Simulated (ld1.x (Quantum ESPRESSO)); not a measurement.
# A TM potential for bromine, from input to tests

Task: generate the file, and judge it by its errors in other configurations, its logarithmic derivatives, its ghosts and its cutoff.

Program: ld1.x (Quantum ESPRESSO) 7.5. Reference atom: PBE, scalar-relativistic, spherical and spin-unpolarised. All values are calculated.

## (1) The design

The settings as typed:

```json
{"element": "bromine (Br, Z = 35)", "type": "norm-conserving Troullier–Martins (Kleinman–Bylander form)", "frozen core": "[Ne]", "valence charge": "25", "reference configuration": "3s2 3p6 3d10 4s2 4p5", "partial waves": "3s (bound): rc 0.50 bohr; 3d (bound): rc 0.95 bohr; 4f channel at -0.05 Ry: rc 1.00 bohr; 3p (bound): rc 0.95 bohr", "occupied shells without a wave": "4p, 4s", "local potential": "the p channel", "core correction": "not asked for"}
```

The outer shells as boxes (Hund's rule for the drawing; the calculation is spin-unpolarised):

```
[Ne] core
3s [↑↓]
3p [↑↓][↑↓][↑↓]
3d [↑↓][↑↓][↑↓][↑↓][↑↓]
4s [↑↓]
4p [↑↓][↑↓][↑ ]
```

The nodes and maxima of the atom's own shells, from an earlier all-electron run, set the scale for the radii.

All-electron outer shells of the reference configuration (PBE, scalar-relativistic, ld1.x):

| shell | level (eV) | outermost node (bohr) | outermost maximum (bohr) |
| --- | --- | --- | --- |
| 2s | -1733.10 | 0.06 | 0.16 |
| 2p | -1528.56 | – | 0.13 |
| 3s | -238.08 | 0.23 | 0.48 |
| 3p | -173.49 | 0.21 | 0.48 |
| 3d | -66.72 | – | 0.43 |
| 4s | -20.13 | 0.67 | 1.41 |
| 4p | -7.86 | 0.70 | 1.66 |

## (2) Generation

Br.in reads:

```
 &input
   title='Br', zed=35., rel=1, dft='PBE', iswitch=3,
   config='[Ar] 3d10 4s2 4p5 4f-2',
   nld=4, rlderiv=1.10, eminld=-19.0, emaxld=5.0, deld=0.04
 /
 &inputp
   pseudotype=2, tm=.true., lloc=1,
   nlcc=.false.,
   file_pseudopw='Br.UPF', file_wfcaegen='ae.wfc', file_wfcncgen='nc.wfc', file_beta='beta', file_chi='chi'
 /
4
3S  1  0   2.00   0.00  0.50  0.50  0.0
3D  3  2  10.00   0.00  0.95  0.95  0.0
4F  4  3  -2.00  -0.05  1.00  1.00  0.0
3P  2  1   6.00   0.00  0.95  0.95  0.0
 &test
   configts(1)='3s2 3p6 3d10 4s2 4p5'
 /
```

Started as:

```sh
ld1.x < Br.in > Br.out
```

Output in Br.out (without the banner and most projector matrices):

```text
     Program LD1 v.7.5
     --------------------------- All-electron run ----------------------------

     Br
     scalar relativistic calculation

     atomic number is 35.00
     dft =PBE   lsd =0 sic =0 latt =0  beta=0.20 tr2=1.0E-14
     Exchange-correlation= PBE
                           (   1   4   3   4   0   0   0)
     mesh =1213 r(mesh) =  98.95369 a.u. xmin = -7.00 dx = 0.01250
     1 Ry =  13.60569312 eV, c = 137.03599908

     n l     nl                  e(Ry)          e(Ha)          e(eV)
     1 0     1S 1( 2.00)      -978.8645      -489.4322    -13318.1300
     2 0     2S 1( 2.00)      -127.3806       -63.6903     -1733.1013
     2 1     2P 1( 6.00)      -112.3470       -56.1735     -1528.5587
     3 0     3S 1( 2.00)       -17.4982        -8.7491      -238.0753
     3 1     3P 1( 6.00)       -12.7514        -6.3757      -173.4923
     3 2     3D 1(10.00)        -4.9037        -2.4519       -66.7184
     4 0     4S 1( 2.00)        -1.4798        -0.7399       -20.1342
     4 1     4P 1( 5.00)        -0.5777        -0.2888        -7.8596

     final scf error:  9.2E-15 reached in  38 iterations

     Etot =   -5212.829535 Ry,   -2606.414768 Ha,  -70924.158959 eV

     Ekin =    5325.613312 Ry,    2662.806656 Ha,   72458.660419 eV
     Encl =  -12569.667307 Ry,   -6284.833654 Ha, -171019.036043 eV
     Eh   =    2215.406330 Ry,    1107.703165 Ha,   30142.138670 eV
     Exc  =    -184.181870 Ry,     -92.090935 Ha,   -2505.922004 eV

     normalization and overlap integrals

     s(1S/1S) =  1.000000  <r> =   0.0427  <r2> =    0.0025  r(max) =   0.0279
     s(2S/2S) =  1.000000  <r> =   0.1895  <r2> =    0.0424  r(max) =   0.1584
     s(2P/2P) =  1.000000  <r> =   0.1654  <r2> =    0.0335  r(max) =   0.1280
     s(3S/3S) =  1.000000  <r> =   0.5514  <r2> =    0.3498  r(max) =   0.4817
     s(3P/3P) =  1.000000  <r> =   0.5641  <r2> =    0.3728  r(max) =   0.4817
     s(3D/3D) =  1.000000  <r> =   0.5904  <r2> =    0.4326  r(max) =   0.4305
     s(4S/4S) =  1.000000  <r> =   1.6749  <r2> =    3.2214  r(max) =   1.4115
     s(4P/4P) =  1.000000  <r> =   2.1055  <r2> =    5.2358  r(max) =   1.6606

     ------------------------ End of All-electron run ------------------------

     --------------------- Generating NC pseudopotential ---------------------

      Generating local pot.: lloc=1, matching radius rcloc =   0.9500

      Wfc   3S  rcut= 0.494  Using Troullier-Martins method

      Wfc   3D  rcut= 0.946  Using Troullier-Martins method

      Wfc   4F  rcut= 0.995  Using Troullier-Martins method

     ------------------- End of pseudopotential generation -------------------

     [... the all-electron block is printed once more ...]


     Computing logarithmic derivative in   1.10619
     Computing logarithmic derivative in   1.10619
     Computing the partial wave expansion
     R is outside the sphere for l=    0 j= 0.00
       no projector for channel:   1
     R is outside the sphere for l=    2 j= 0.00
     R is outside the sphere for l=    3 j= 0.00

     ---------------------- Testing the pseudopotential ----------------------

     Br
     scalar relativistic calculation

     atomic number is 35.00   valence charge is 25.00
     dft =PBE   lsd =0 sic =0 latt =0  beta=0.20 tr2=1.0E-14
     mesh =1213 r(mesh) =  98.95369 xmin = -7.00 dx = 0.01250

     n l     nl             e AE (Ry)        e PS (Ry)    De AE-PS (Ry)
     1 0     3S   1( 2.00)      -17.49821      -17.49939        0.00117
     2 1     3P   1( 6.00)      -12.75145      -12.75146        0.00001
     3 2     3D   1(10.00)       -4.90371       -4.90376        0.00005
     2 0     4S   1( 2.00)       -1.47984       -1.51291        0.03308  !
     3 1     4P   1( 5.00)       -0.57767       -0.58799        0.01032  !

     eps = 1.7E-15  iter = 19

     Etot =   -5212.829535 Ry,   -2606.414768 Ha,  -70924.158959 eV
     Etotps =  -822.633124 Ry,    -411.316562 Ha,  -11192.493836 eV

     Ekin =     486.479430 Ry,     243.239715 Ha,    6618.889831 eV
     Encl =   -1829.576777 Ry,    -914.788388 Ha,  -24892.660169 eV
     Ehrt =     674.866195 Ry,     337.433097 Ha,    9182.022345 eV
     Ecxc =     -61.505787 Ry,     -30.752894 Ha,    -836.828869 eV
     Epseu=     -92.896184 Ry,     -46.448092 Ha,   -1263.916974 eV

     ---------------------- End of pseudopotential test ----------------------
```

It took 5.3 s on 1 thread of Intel Xeon Platinum 8375C at 2.90GHz, shared host. (Generation and the later configuration tests together.)

Partial waves on a coarse radial grid (AE all-electron, PS pseudo):

| r (bohr) | 3d AE | 3d PS |
| --- | --- | --- |
| 0.050 | 0.0510 | 0.0086 |
| 0.100 | 0.2431 | 0.0651 |
| 0.150 | 0.5094 | 0.2005 |
| 0.200 | 0.7725 | 0.4175 |
| 0.250 | 0.9896 | 0.6887 |
| 0.300 | 1.1463 | 0.9668 |
| 0.350 | 1.2436 | 1.2015 |
| 0.400 | 1.2893 | 1.3581 |
| 0.450 | 1.2940 | 1.4250 |
| 0.500 | 1.2683 | 1.4137 |
| 0.550 | 1.2212 | 1.3473 |
| 0.600 | 1.1603 | 1.2517 |
| 0.650 | 1.0910 | 1.1470 |
| 0.700 | 1.0175 | 1.0460 |
| 0.750 | 0.9427 | 0.9542 |
| 0.800 | 0.8688 | 0.8720 |
| 0.850 | 0.7972 | 0.7977 |
| 0.900 | 0.7289 | 0.7289 |
| 0.950 | 0.6645 | 0.6645 |
| 1.000 | 0.6042 | 0.6042 |
| 1.050 | 0.5483 | 0.5483 |
| 1.100 | 0.4966 | 0.4966 |
| 1.150 | 0.4493 | 0.4493 |
| 1.200 | 0.4059 | 0.4059 |
| 1.250 | 0.3664 | 0.3664 |
| 1.300 | 0.3304 | 0.3304 |

## (3) Configuration tests

Br.test.in reads:

```
 &input
   title='Br', zed=35., rel=1, dft='PBE', iswitch=2,
   config='[Ar] 3d10 4s2 4p5 4f-2'
 /
 &test
   file_pseudo='Br.UPF', nconf=8,
   configts(1)='3s2 3p6 3d10 4s2 4p5',
   configts(2)='3s2 3p6 3d10 4s2 4p4',
   configts(3)='3s2 3p6 3d10 4s2 4p3',
   configts(4)='3s2 3p6 3d10 4s2 4p2',
   configts(5)='3s2 3p6 3d9 4s2 4p5',
   configts(6)='3s2 3p6 3d10 4s2 4p5.3',
   configts(7)='3s2 3p6 3d10 4s1 4p5',
   configts(8)='3s2 3p6 3d9 4s2 4p6'
 /
```

Started as:

```sh
ld1.x < Br.test.in > Br.test.out
```

Br.test.out, the pseudopotential blocks:

```text
     ---------------------- Testing the pseudopotential ----------------------

     Br
     scalar relativistic calculation

     atomic number is 35.00   valence charge is 25.00
     dft =PBE   lsd =0 sic =0 latt =0  beta=0.20 tr2=1.0E-14
     mesh =1213 r(mesh) =  98.95369 xmin = -7.00 dx = 0.01250

     n l     nl             e AE (Ry)        e PS (Ry)    De AE-PS (Ry)
     1 0     3S   1( 2.00)      -17.49821      -17.49939        0.00117
     2 1     3P   1( 6.00)      -12.75145      -12.75146        0.00001
     3 2     3D   1(10.00)       -4.90371       -4.90376        0.00005
     2 0     4S   1( 2.00)       -1.47984       -1.51291        0.03308  !
     3 1     4P   1( 5.00)       -0.57767       -0.58799        0.01032  !

     eps = 2.3E-15  iter = 19

     Etot =   -5212.829535 Ry,   -2606.414768 Ha,  -70924.158959 eV
     Etotps =  -822.633124 Ry,    -411.316562 Ha,  -11192.493835 eV

     Ekin =     486.479430 Ry,     243.239715 Ha,    6618.889833 eV
     Encl =   -1829.576777 Ry,    -914.788388 Ha,  -24892.660170 eV
     Ehrt =     674.866195 Ry,     337.433097 Ha,    9182.022345 eV
     Ecxc =     -61.505787 Ry,     -30.752894 Ha,    -836.828869 eV
     Epseu=     -92.896184 Ry,     -46.448092 Ha,   -1263.916975 eV

     ---------------------- End of pseudopotential test ----------------------

     ---------------------- Testing the pseudopotential ----------------------

     Br
     [...]
     n l     nl             e AE (Ry)        e PS (Ry)    De AE-PS (Ry)
     1 0     3S   1( 2.00)      -18.32257      -18.33111        0.00854  !
     2 1     3P   1( 6.00)      -13.57565      -13.58301        0.00736  !
     3 2     3D   1(10.00)       -5.72681       -5.73411        0.00730  !
     2 0     4S   1( 2.00)       -2.23398       -2.27409        0.04011  !
     3 1     4P   1( 4.00)       -1.28406       -1.30023        0.01617  !

     eps = 6.8E-15  iter = 20

     Etot =   -5211.906836 Ry,   -2605.953418 Ha,  -70911.604995 eV
     Etotps =  -821.697021 Ry,    -410.848511 Ha,  -11179.757511 eV
     dEtot_ae =       0.922699 Ry
     dEtot_ps =       0.936103 Ry,   Delta E=      -0.013403 Ry

     [...]
     ---------------------- End of pseudopotential test ----------------------

     ---------------------- Testing the pseudopotential ----------------------

     Br
     [...]
     n l     nl             e AE (Ry)        e PS (Ry)    De AE-PS (Ry)
     1 0     3S   1( 2.00)      -19.27105      -19.28742        0.01636  !
     2 1     3P   1( 6.00)      -14.52376      -14.53891        0.01515  !
     3 2     3D   1(10.00)       -6.67274       -6.68766        0.01491  !
     2 0     4S   1( 2.00)       -3.07502       -3.12257        0.04755  !
     3 1     4P   1( 3.00)       -2.07453       -2.09672        0.02220  !

     eps = 1.9E-15  iter = 19

     Etot =   -5210.233974 Ry,   -2605.116987 Ha,  -70888.844544 eV
     Etotps =  -820.004715 Ry,    -410.002358 Ha,  -11156.732517 eV
     dEtot_ae =       2.595562 Ry
     dEtot_ps =       2.628408 Ry,   Delta E=      -0.032847 Ry

     [...]
     ---------------------- End of pseudopotential test ----------------------

     ---------------------- Testing the pseudopotential ----------------------

     Br
     [...]
     n l     nl             e AE (Ry)        e PS (Ry)    De AE-PS (Ry)
     1 0     3S   1( 2.00)      -20.32406      -20.34899        0.02493  !
     2 1     3P   1( 6.00)      -15.57613      -15.59980        0.02367  !
     3 2     3D   1(10.00)       -7.72172       -7.74488        0.02315  !
     2 0     4S   1( 2.00)       -3.98388       -4.03947        0.05558  !
     3 1     4P   1( 2.00)       -2.93163       -2.96020        0.02857  !

     eps = 3.3E-15  iter = 20

     Etot =   -5207.736308 Ry,   -2603.868154 Ha,  -70854.862071 eV
     Etotps =  -817.481287 Ry,    -408.740643 Ha,  -11122.399524 eV
     dEtot_ae =       5.093227 Ry
     dEtot_ps =       5.151837 Ry,   Delta E=      -0.058610 Ry

     [...]
     ---------------------- End of pseudopotential test ----------------------

     ---------------------- Testing the pseudopotential ----------------------

     Br
     [...]
     n l     nl             e AE (Ry)        e PS (Ry)    De AE-PS (Ry)
     1 0     3S   1( 2.00)      -19.29585      -19.28810       -0.00776  !
     2 1     3P   1( 6.00)      -14.53223      -14.52499       -0.00724  !
     3 2     3D   1( 9.00)       -6.67139       -6.63943       -0.03195  !
     2 0     4S   1( 2.00)       -2.43448       -2.47938        0.04490  !
     3 1     4P   1( 5.00)       -1.41941       -1.43689        0.01748  !

     eps = 1.1E-15  iter = 19

     Etot =   -5207.064048 Ry,   -2603.532024 Ha,  -70845.715513 eV
     Etotps =  -816.880514 Ry,    -408.440257 Ha,  -11114.225590 eV
     dEtot_ae =       5.765487 Ry
     dEtot_ps =       5.752610 Ry,   Delta E=       0.012877 Ry

     [...]
     ---------------------- End of pseudopotential test ----------------------

     ---------------------- Testing the pseudopotential ----------------------

     Br
     [...]
     n l     nl             e AE (Ry)        e PS (Ry)    De AE-PS (Ry)
     1 0     3S   1( 2.00)      -17.28005      -17.27906       -0.00099
     2 1     3P   1( 6.00)      -12.53330      -12.53115       -0.00215
     3 2     3D   1(10.00)       -4.68571       -4.68361       -0.00210
     2 0     4S   1( 2.00)       -1.27532       -1.30633        0.03102  !
     3 1     4P   1( 5.30)       -0.38640       -0.39496        0.00856  !

     eps = 1.6E-15  iter = 21

     Etot =   -5212.973845 Ry,   -2606.486922 Ha,  -70926.122387 eV
     Etotps =  -822.780294 Ry,    -411.390147 Ha,  -11194.496188 eV
     dEtot_ae =      -0.144309 Ry
     dEtot_ps =      -0.147170 Ry,   Delta E=       0.002861 Ry

     [...]
     ---------------------- End of pseudopotential test ----------------------

     ---------------------- Testing the pseudopotential ----------------------

     Br
     [...]
     n l     nl             e AE (Ry)        e PS (Ry)    De AE-PS (Ry)
     1 0     3S   1( 2.00)      -18.44035      -18.45386        0.01350  !
     2 1     3P   1( 6.00)      -13.69278      -13.70500        0.01222  !
     3 2     3D   1(10.00)       -5.84170       -5.85366        0.01197  !
     2 0     4S   1( 1.00)       -2.29409       -2.33622        0.04213  !
     3 1     4P   1( 5.00)       -1.33246       -1.34991        0.01745  !

     eps = 4.8E-15  iter = 20

     Etot =   -5210.951055 Ry,   -2605.475528 Ha,  -70898.600937 eV
     Etotps =  -820.716883 Ry,    -410.358441 Ha,  -11166.422049 eV
     dEtot_ae =       1.878480 Ry
     dEtot_ps =       1.916241 Ry,   Delta E=      -0.037761 Ry

     [...]
     ---------------------- End of pseudopotential test ----------------------

     ---------------------- Testing the pseudopotential ----------------------

     Br
     [...]
     n l     nl             e AE (Ry)        e PS (Ry)    De AE-PS (Ry)
     1 0     3S   1( 2.00)      -18.43349      -18.41841       -0.01508  !
     2 1     3P   1( 6.00)      -13.67006      -13.65551       -0.01455  !
     3 2     3D   1( 9.00)       -5.81012       -5.77107       -0.03906  !
     2 0     4S   1( 2.00)       -1.64405       -1.68174        0.03770  !
     3 1     4P   1( 6.00)       -0.67360       -0.68513        0.01153  !

     eps = 9.0E-15  iter = 19

     Etot =   -5208.102769 Ry,   -2604.051384 Ha,  -70859.848024 eV
     Etotps =  -817.933917 Ry,    -408.966959 Ha,  -11128.557875 eV
     dEtot_ae =       4.726767 Ry
     dEtot_ps =       4.699206 Ry,   Delta E=       0.027560 Ry

     [...]
     ---------------------- End of pseudopotential test ----------------------
```

The tests as a table, with energies relative to 3s2 3p6 3d10 4s2 4p5. The frozen-core shift comes from a second all-electron run, not shown, with the core orbitals held at their reference shape; it is that run's ΔE less the relaxed one.

```csv
valence configuration,charge,ΔE all-electron (eV),error AE − PS (meV),frozen-core shift (meV)
3s2 3p6 3d10 4s2 4p4,+1,12.554,-182,+0.8
3s2 3p6 3d10 4s2 4p3,+2,35.314,-447,+2.4
3s2 3p6 3d10 4s2 4p2,+3,69.297,-797,+5.0
3s2 3p6 3d9 4s2 4p5,+1,78.443,+175,-15
3s2 3p6 3d10 4s2 4p5.3,-0.3,-1.963,+39,-0.1
3s2 3p6 3d10 4s1 4p5,+1,25.558,-514,+1.1
3s2 3p6 3d9 4s2 4p6,0,64.311,+375,-16
```

## (4) Scattering by logarithmic derivatives

Taken from the files of the generation run. The phase is arctan(r·u′/u) with u = r·R, unwrapped, with energies in Ry. A pole is an energy at which the radial function vanishes at the test radius. The pseudo phase is shifted by a multiple of π to meet the all-electron one at the reference energy. Levels narrower than the energy grid can be missing from the poles. The last column is the largest difference on the grid between −1 and +1 Ry.

| channel | radius (bohr) | reference (Ry) | poles AE | poles PS | window around the reference with phases within 0.05 rad (Ry) | largest difference near zero (rad) |
| --- | --- | --- | --- | --- | --- | --- |
| s | 1.11 | -17.50 | -16.73 | -16.73 | below 0.0 | 0.068 |
| p | 1.11 | -12.75 | -11.78 | -11.78 | below 3.2 | 0.015 |
| d | 1.11 | -4.90 | -3.63 | -3.62 | the whole range | 0.008 |
| f | 1.11 | -0.05 | none | none | the whole range | 0.000 |

Phases (rad) along the scan:

| E (Ry) | s AE | s PS | f AE | f PS |
| --- | --- | --- | --- | --- |
| -19.00 | 0.986 | 0.984 | 1.385 | 1.385 |
| -18.04 | -0.518 | -0.522 | 1.381 | 1.381 |
| -17.08 | -1.496 | -1.496 | 1.377 | 1.377 |
| -16.12 | -1.644 | -1.644 | 1.373 | 1.373 |
| -15.16 | -1.704 | -1.704 | 1.368 | 1.368 |
| -14.20 | -1.740 | -1.740 | 1.363 | 1.363 |
| -13.24 | -1.766 | -1.766 | 1.358 | 1.358 |
| -12.28 | -1.788 | -1.789 | 1.352 | 1.352 |
| -11.32 | -1.808 | -1.809 | 1.346 | 1.346 |
| -10.36 | -1.829 | -1.830 | 1.339 | 1.339 |
| -9.40 | -1.849 | -1.851 | 1.332 | 1.332 |
| -8.44 | -1.871 | -1.874 | 1.324 | 1.324 |
| -7.48 | -1.896 | -1.899 | 1.315 | 1.315 |
| -6.52 | -1.925 | -1.928 | 1.305 | 1.305 |
| -5.56 | -1.958 | -1.963 | 1.294 | 1.294 |
| -4.60 | -1.997 | -2.004 | 1.282 | 1.282 |
| -3.64 | -2.046 | -2.056 | 1.268 | 1.268 |
| -2.68 | -2.108 | -2.123 | 1.252 | 1.252 |
| -1.72 | -2.189 | -2.211 | 1.234 | 1.234 |
| -0.76 | -2.300 | -2.334 | 1.212 | 1.212 |
| 0.20 | -2.455 | -2.509 | 1.187 | 1.187 |
| 1.16 | -2.675 | -2.760 | 1.155 | 1.155 |
| 2.12 | -2.975 | -3.095 | 1.117 | 1.117 |
| 3.08 | -3.330 | -3.467 | 1.068 | 1.068 |
| 4.04 | -3.666 | -3.788 | 1.005 | 1.005 |
| 5.00 | -3.927 | -4.024 | 0.918 | 0.919 |

## (5) Plane-wave convergence, by spherical Bessel functions

A separate test, outside the generator: the pseudo-atom's Hamiltonian at the reference potential is diagonalised in spherical Bessel functions j_l(qr) that vanish at 20 bohr, with q² up to the cutoff.

Even at 400 Ry an occupied level stays 11 mRy from its reference, so no cutoffs are read. The ghost test is not conclusive.

## (6) What came out

| quantity | value |
| --- | --- |
| cutoffs | not determined |
| bound ghosts | not determined |
| largest miss of a reference level | 450 meV (4s) |
| largest test error (AE − PS) | -797 meV, for 3s2 3p6 3d10 4s2 4p2 |
| largest phase difference near zero energy, channels read | 0.068 rad |

Already in the reference configuration the 4s level is off by 450 meV; it has no partial wave or projector of its own. The worst unpolarised test, 3s2 3p6 3d10 4s2 4p2, is off by 797 meV on 69.3 eV; by total energies transferability rates as poor. That test lies far up in energy; among those under 40 eV, nearer to bonding, the largest error is 514 meV. Freezing the core alone would shift it much less, so the error comes from the pseudisation. Even at 400 Ry an occupied level stays 11 mRy from its reference, so no cutoffs are read. Ghosts could not be judged. Near zero energy the largest phase difference among the channels read is 0.07 rad, in the s channel.
